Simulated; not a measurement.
# Rb2TlRhF6 (element-swapped structure): how the settings move a single-point run

Aim: see which settings change the result for Rb2TlRhF6 (element-swapped structure), by how much, and at what cost.

Program: an electronic-structure code. Level of theory: reference: DFT r2SCAN, plane waves, PAW, scalar-relativistic, no spin polarisation. These are calculated values, not measurements.

## Step 1: Starting point

Symmetry: Fm-3m, No. 225, cubic system. The conventional cell has a = 9.306 Å, b = 9.306 Å, c = 9.306 Å, α = 90.00°, β = 90.00°, γ = 90.00°. Tl (site symmetry m-3m) has 6 F at 2.62 Å as nearest neighbours. Rb (site symmetry -43m) has 12 F at 3.30 Å as nearest neighbours. F (site symmetry 4mm) has 1 Rh at 2.03 Å and 1 Tl at 2.62 Å as nearest neighbours. Rh (site symmetry m-3m) has 6 F at 2.03 Å as nearest neighbours.

As a file:

```
CELL_PARAMETERS angstrom
0.00000 4.65295 4.65295
4.65295 0.00000 4.65295
4.65295 4.65295 0.00000
ATOMIC_POSITIONS crystal
Tl 0.50000 0.50000 0.50000
Rb 0.25000 0.25000 0.25000
Rb 0.75000 0.75000 0.75000
F 0.78200 0.21800 0.21800
F 0.21800 0.78200 0.21800
F 0.21800 0.78200 0.78200
F 0.78200 0.21800 0.78200
F 0.21800 0.21800 0.78200
F 0.78200 0.78200 0.21800
Rh 0.00000 0.00000 0.00000
```

## Step 2: The reference run

The input, input.yaml:

```yaml
crystal:
  lattice:
    - [0.0, 4.652947, 4.652947]
    - [4.652947, 0.0, 4.652947]
    - [4.652947, 4.652947, 0.0]
  atoms:
    - { symbol: Tl, position: [0.5, 0.5, 0.5] }
    - { symbol: Rb, position: [0.25, 0.25, 0.25] }
    - { symbol: Rb, position: [0.75, 0.75, 0.75] }
    - { symbol: F, position: [0.782, 0.218, 0.218] }
    - { symbol: F, position: [0.218, 0.782, 0.218] }
    - { symbol: F, position: [0.218, 0.782, 0.782] }
    - { symbol: F, position: [0.782, 0.218, 0.782] }
    - { symbol: F, position: [0.218, 0.218, 0.782] }
    - { symbol: F, position: [0.782, 0.782, 0.218] }
    - { symbol: Rh, position: [0.0, 0.0, 0.0] }
  symmetry: { tolerance: 0.0003 }
kpoints:
  mp_grid: { grid: [4, 4, 4], shift: [0, 0, 0] }
magnetization:
  spin_polarized: false
scf:
  occupations: { method: fermi_dirac }
hamiltonian:
  pseudopotentials: { kind: paw }
  xc: r2scan
basis:
  ecutwfc: 500
output:
  forces: true
  stress: true
  eigenvalues: true
```

On the command line:

```
$ dft run input.yaml --threads 1 --pin off --max-ram 2560MiB --backend cpu --events-out ev --progress --plain --runs-dir out
```

The log of the run, cut to the lines that bear on the results:

```text
Warning: RAYON_NUM_THREADS=1 ignored (pool sized by the plan → 1); use --threads N
[...]
Pseudopotentials: kind: paw
Pseudopotential: Tl, paw, valence charge 13, recommended cutoff 500 eV (meta_gga), Tl.paw
Pseudopotential: Rb, paw, valence charge 9, recommended cutoff 500 eV (meta_gga), Rb.paw
Pseudopotential: F, paw, valence charge 7, recommended cutoff 500 eV (meta_gga), F.paw
Pseudopotential: Rh, paw, valence charge 17, recommended cutoff 500 eV (meta_gga), Rh.paw
Functional definition: r2SCAN
[...]
Crystal: 10 atoms, lattice volume = 201.472 Å³
Basis set: ecut = 500 eV, 5029 PW (Γ), exchange–correlation on 192×192×192 points (64 copies of the dense FFT grid, shifted against one another)
Bands: 55, of which v1, the nominal top of the filled ones, is band 45 counted from 1 (44 counted from 0)
Symmetry: 48 space group operations
Space group: Fm-3m (ITA 225), of the structure as read, at distance tolerance 1.8e-3 Å
k-points: 8 of 64
[...]
SCF iter   1: F=—  HF=-29294.446423 eV  |F-HF|=—  |Δ(HF+E_count)|=         —  Δρ=1.09e-2  dr2=2.23e-1  dr2_τ=3.64e-1  ethr=1.77e-3  ⟨swp⟩=7.2  Hψ=1777  notcnv=0  defer=7
[...]
SCF iter   8: F=-29294.567849 eV  HF=-29294.567849 eV  |F-HF|=1.00e-9  |Δ(HF+E_count)|=   8.24e-8  Δρ=2.43e-6  dr2=1.34e-8  dr2_τ=1.28e-9  ethr=1.11e-10  ⟨swp⟩=9.5  Hψ=1973  notcnv=0
[...]
SCF converged after 8 iterations
Free energy (F): -29294.567849 eV
[...]
E sigma→0 (E₀):  -29294.567832 eV
Entropy (-TS):   -0.000034 eV (-0.003 meV/atom)
Fermi energy:    5.218930 eV
[...]
--- Forces (eV/Å), atoms counted from 1 ---
  atom   1  Tl     0.00000000    -0.00000000    -0.00000000
  atom   2  Rb    -0.00000000    -0.00000000    -0.00000000
  atom   3  Rb    -0.00000000    -0.00000000    -0.00000000
  atom   4  F     -0.47845244     0.00000000     0.00000000
  atom   5  F     -0.00000000    -0.47845244     0.00000000
  atom   6  F      0.47845244    -0.00000000     0.00000000
  atom   7  F      0.00000000     0.47845244     0.00000000
  atom   8  F     -0.00000000     0.00000000    -0.47845244
[...]
--- Stress (GPa, compression-positive) ---
       -3.479359      -0.000000       0.000000
        0.000000      -3.479359      -0.000000
       -0.000000       0.000000      -3.479359
  P = ⅓ Tr σ = -3.4794 GPa (-34.794 kbar)
--- Band table (eV; the first three rows and the last of 8) ---
[...]
```

Wall time 14 s (1 thread of Arm Neoverse V1, shared host); peak memory 0.95 GiB.

## Step 3: The same system, input altered

Edit input.yaml of step 2 so:

```diff
@@ -23,2 +23,3 @@
   occupations: { method: fermi_dirac }
+  n_extra_bands: 2
 hamiltonian:
@@ -32 +33,2 @@
   eigenvalues: true
+total_charge: -1
```

On the command line:

```
$ dft run input.yaml --threads 1 --pin off --max-ram 2560MiB --backend cpu --events-out ev --progress --plain --runs-dir out
```

The log of the run, cut to the lines that bear on the results:

```text
Warning: RAYON_NUM_THREADS=1 ignored (pool sized by the plan → 1); use --threads N
scf.n_extra_bands = 2 over 46 filled bands (N_el = 91.0): the run solves 48 bands
[...]
[... 6 set-up lines as earlier in the session ...]
[...]
Crystal: 10 atoms, lattice volume = 201.472 Å³
Basis set: ecut = 500 eV, 5029 PW (Γ), exchange–correlation on 192×192×192 points (64 copies of the dense FFT grid, shifted against one another)
Bands: 48, of which v1, the nominal top of the filled ones, is band 46 counted from 1 (45 counted from 0)
[...]
SCF converged after 10 iterations
Free energy (F): -29287.588069 eV
[...]
E sigma→0 (E₀):  -29287.509366 eV
Entropy (-TS):   -0.157407 eV (-15.741 meV/atom)
Fermi energy:    7.704405 eV
[...]
--- Forces (eV/Å), atoms counted from 1 ---
  atom   1  Tl     0.00000000    -0.00000000     0.00000000
  atom   2  Rb    -0.00000000    -0.00000000     0.00000000
  atom   3  Rb     0.00000000     0.00000000    -0.00000000
  atom   4  F      1.04053882     0.00000000    -0.00000000
  atom   5  F     -0.00000000     1.04053882    -0.00000000
  atom   6  F     -1.04053882     0.00000000     0.00000000
  atom   7  F      0.00000000    -1.04053882     0.00000000
  atom   8  F     -0.00000000    -0.00000000     1.04053882
[...]
--- Stress (GPa, compression-positive) ---
       -0.816204       0.000000      -0.000000
        0.000000      -0.816204       0.000000
       -0.000000       0.000000      -0.816204
  P = ⅓ Tr σ = -0.8162 GPa (-8.162 kbar)
--- Band table (eV; the first three rows and the last of 8) ---
[...]
```

Wall time 14 s (1 thread of Arm Neoverse V1, shared host); peak memory 0.96 GiB.

## Step 4: Checking the result

The run converged and reported no error. That alone doesn't make the input a sound one.

Look at the input: total_charge is -1. The net charge is not the one intended, so the run treats another number of electrons.

The way back: delete total_charge (the default then holds).

A change of charge puts the total energy on another scale; the pressure goes from -3.5 to -0.8 GPa, the Fermi level moves into a band, so no gap parts filled from empty levels (it was 2.38 eV) and the largest force goes from 0.48 to 1.04 eV/Å. A charged periodic cell is neutralised by a uniform background, so its energy and pressure also depend on the cell's size.

## Step 5: Changing settings: dr2_threshold 1.0e-08

Edit input.yaml of step 2 so:

```diff
@@ -23,2 +23,3 @@
   occupations: { method: fermi_dirac }
+  convergence: { dr2_threshold: 1.0e-08 }
 hamiltonian:
@@ -32 +33,5 @@
   eigenvalues: true
+  write_density: true
+  write_potential: true
+  elf: true
+  volumetric_format: npy
```

On the command line:

```
$ dft run input.yaml --threads 1 --pin off --max-ram 2560MiB --backend cpu --events-out ev --progress --plain --runs-dir out
```

The log of the run, cut to the lines that bear on the results:

```text
Warning: output.stress: scf.convergence.dr2_threshold = 1e-8 eV is looser than the 1e-9 eV advised for a printed stress (1e-10 eV for each atom of the cell: 10). What an SCF threshold leaves in a stress goes as its square root, and in the free energy as the threshold itself, and one [...]
Warning: RAYON_NUM_THREADS=1 ignored (pool sized by the plan → 1); use --threads N
[...]
[... 6 set-up lines as earlier in the session ...]
[...]
Crystal: 10 atoms, lattice volume = 201.472 Å³
Basis set: ecut = 500 eV, 5029 PW (Γ), exchange–correlation on 192×192×192 points (64 copies of the dense FFT grid, shifted against one another)
[...]
SCF iter   9: F=-29294.567849 eV  HF=-29294.567849 eV  |F-HF|=1.49e-10  |Δ(HF+E_count)|=   4.55e-9  Δρ=5.69e-7  dr2=4.73e-10  dr2_τ=7.58e-11  ethr=1.11e-11  ⟨swp⟩=14.5  Hψ=3030  notcnv=0
[...]
SCF converged after 9 iterations
Free energy (F): -29294.567849 eV
[...]
E sigma→0 (E₀):  -29294.567832 eV
Entropy (-TS):   -0.000034 eV (-0.003 meV/atom)
Fermi energy:    5.218931 eV
[...]
--- Forces (eV/Å), atoms counted from 1 ---
  atom   1  Tl     0.00000000    -0.00000000    -0.00000000
  atom   2  Rb     0.00000000    -0.00000000    -0.00000000
  atom   3  Rb     0.00000000     0.00000000    -0.00000000
  atom   4  F     -0.47846215     0.00000000    -0.00000000
  atom   5  F     -0.00000000    -0.47846215    -0.00000000
  atom   6  F      0.47846215    -0.00000000     0.00000000
  atom   7  F      0.00000000     0.47846215     0.00000000
  atom   8  F     -0.00000000    -0.00000000    -0.47846215
[...]
--- Stress (GPa, compression-positive) ---
       -3.479336      -0.000000      -0.000000
       -0.000000      -3.479336       0.000000
        0.000000      -0.000000      -3.479336
  P = ⅓ Tr σ = -3.4793 GPa (-34.793 kbar)
--- Band table (eV; the first three rows and the last of 8) ---
[...]
```

It took 17 s on 1 thread of Arm Neoverse V1, shared host; peak memory 0.95 GiB.

With the changed convergence setting the energy agrees within 0.5 meV/atom.

## Step 6: Changing settings: accuracy low

Edit input.yaml of step 2 so:

```diff
@@ -32 +32,2 @@
   eigenvalues: true
+accuracy: low
```

On the command line:

```
$ dft run input.yaml --threads 1 --pin off --max-ram 2560MiB --backend cpu --events-out ev --progress --plain --runs-dir out
```

The log of the run, cut to the lines that bear on the results:

```text
settings of this run that can trade accuracy for cost: accuracy: low. Do not mix this run's numbers with those of runs without the same settings; the input reference describes each key
Warning: RAYON_NUM_THREADS=1 ignored (pool sized by the plan → 1); use --threads N
[...]
[... 6 set-up lines as earlier in the session ...]
[...]
Crystal: 10 atoms, lattice volume = 201.472 Å³
Basis set: ecut = 500 eV, 5029 PW (Γ), exchange–correlation on 144×144×144 points (27 copies of the dense FFT grid, shifted against one another)
[...]
E sigma→0 (E₀):  -29294.567887 eV
Entropy (-TS):   -0.000034 eV (-0.003 meV/atom)
Fermi energy:    5.218941 eV
[...]
--- Forces (eV/Å), atoms counted from 1 ---
  atom   1  Tl     0.00000000    -0.00000000     0.00000000
  atom   2  Rb    -0.00000000     0.00000000     0.00000000
  atom   3  Rb    -0.00000000     0.00000000    -0.00000000
  atom   4  F     -0.47844223     0.00000000     0.00000000
  atom   5  F     -0.00000000    -0.47844223     0.00000000
  atom   6  F      0.47844223    -0.00000000     0.00000000
  atom   7  F      0.00000000     0.47844223    -0.00000000
  atom   8  F      0.00000000     0.00000000    -0.47844223
[...]
--- Stress (GPa, compression-positive) ---
       -3.479216       0.000000      -0.000000
        0.000000      -3.479216       0.000000
        0.000000      -0.000000      -3.479216
  P = ⅓ Tr σ = -3.4792 GPa (-34.792 kbar)
--- Band table (eV; the first three rows and the last of 8) ---
[...]
settings of this run that can trade accuracy for cost: accuracy: low. Do not mix this run's numbers with those of runs without the same settings; the input reference describes each key
```

Run time: 12 s. Hardware: 1 thread of Arm Neoverse V1, shared host; peak memory 0.68 GiB.

Changing the accuracy level leaves the energy as it was (0.0 meV/atom).

## Step 7: Changing settings: occupations.width 0.3

Edit input.yaml of step 2 so:

```diff
@@ -22,3 +22,3 @@
 scf:
-  occupations: { method: fermi_dirac }
+  occupations: { method: fermi_dirac, width: 0.3 }
 hamiltonian:
```

On the command line:

```
$ dft run input.yaml --threads 1 --pin off --max-ram 2560MiB --backend cpu --events-out ev --progress --plain --runs-dir out
```

The log of the run, cut to the lines that bear on the results:

```text
Warning: RAYON_NUM_THREADS=1 ignored (pool sized by the plan → 1); use --threads N
band count auto-derived: 60 (N_el = 90.0; filled up to band 45; 55 by the electrons, moments and atoms)
[...]
[... 6 set-up lines as earlier in the session ...]
[...]
Crystal: 10 atoms, lattice volume = 201.472 Å³
Basis set: ecut = 500 eV, 5029 PW (Γ), exchange–correlation on 192×192×192 points (64 copies of the dense FFT grid, shifted against one another)
Bands: 60, of which v1, the nominal top of the filled ones, is band 45 counted from 1 (44 counted from 0)
[...]
SCF converged after 8 iterations
Free energy (F): -29294.603844 eV
[...]
E sigma→0 (E₀):  -29294.507757 eV
Entropy (-TS):   -0.192176 eV (-19.218 meV/atom)
Fermi energy:    5.286964 eV
[...]
--- Forces (eV/Å), atoms counted from 1 ---
  atom   1  Tl     0.00000000    -0.00000000     0.00000000
  atom   2  Rb     0.00000000    -0.00000000     0.00000000
  atom   3  Rb     0.00000000    -0.00000000    -0.00000000
  atom   4  F     -0.43648722     0.00000000     0.00000000
  atom   5  F     -0.00000000    -0.43648722     0.00000000
  atom   6  F      0.43648722    -0.00000000    -0.00000000
  atom   7  F      0.00000000     0.43648722    -0.00000000
  atom   8  F     -0.00000000     0.00000000    -0.43648722
[...]
--- Stress (GPa, compression-positive) ---
       -3.321020       0.000000       0.000000
        0.000000      -3.321020      -0.000000
        0.000000      -0.000000      -3.321020
  P = ⅓ Tr σ = -3.3210 GPa (-33.210 kbar)
--- Band table (eV; the first three rows and the last of 8) ---
[...]
```

Run time: 15 s. Hardware: 1 thread of Arm Neoverse V1, shared host; peak memory 0.95 GiB.

Changing the smearing moves the energy by +6.0 meV/atom (σ→0 values), and the largest force goes from 0.48 to 0.44 eV/Å. These settings are too coarse to quote as the system's properties.

## Step 8: All runs together

```tsv
run	ending	energy change	pressure (GPa)	gap (eV)	force (eV/Å)	cycles	time
reference	converged	0	-3.5	2.38	0.48	8	14 s
1: n_extra_bands 2, total_charge -1	converged	not comparable	-0.8	0.00	1.04	10	14 s
2: dr2_threshold 1.0e-08	converged	0.0 meV/atom	-3.5	2.38	0.48	9	17 s
3: accuracy low	converged	0.0 meV/atom	-3.5	2.38	0.48	8	12 s
4: occupations.width 0.3	converged	+6.0 meV/atom (σ→0)	-3.3	2.37	0.44	8	15 s
```

Times don't compare one to one where runs were asked for different outputs or read a saved state (see the inputs); cycles may leave out searches for a lower state.

Residual by cycle in the longest SCF loop of each run; runs are numbered as in the table. The quantity is the density residual dr2, in eV.

```tsv
cycle	reference	run 1	run 2	run 3	run 4
1	0.223	0.792	0.223	0.223	0.232
2	0.0238	0.299	0.0238	0.0238	0.0306
3	0.00508	0.0157	0.00508	0.00508	0.00514
4	3.2e-4	0.00401	3.2e-4	3.2e-4	2.7e-4
5	2.2e-5	0.00159	2.2e-5	2.2e-5	1.8e-5
6	3.1e-6	4.0e-4	3.1e-6	3.1e-6	2.3e-6
7	2.5e-7	8.6e-5	2.5e-7	2.5e-7	2.1e-7
8	1.3e-8	4.5e-6	1.3e-8	1.3e-8	1.1e-8
9	-	2.4e-7	4.7e-10	-	-
10	-	3.9e-9	-	-	-
```

The gap of the reference lacks spin-orbit coupling, though the cell holds Tl.

The reference has limits of its own: spin-orbit coupling, which can shrink the gap with elements this heavy, is left out; the structure is made up and not relaxed.
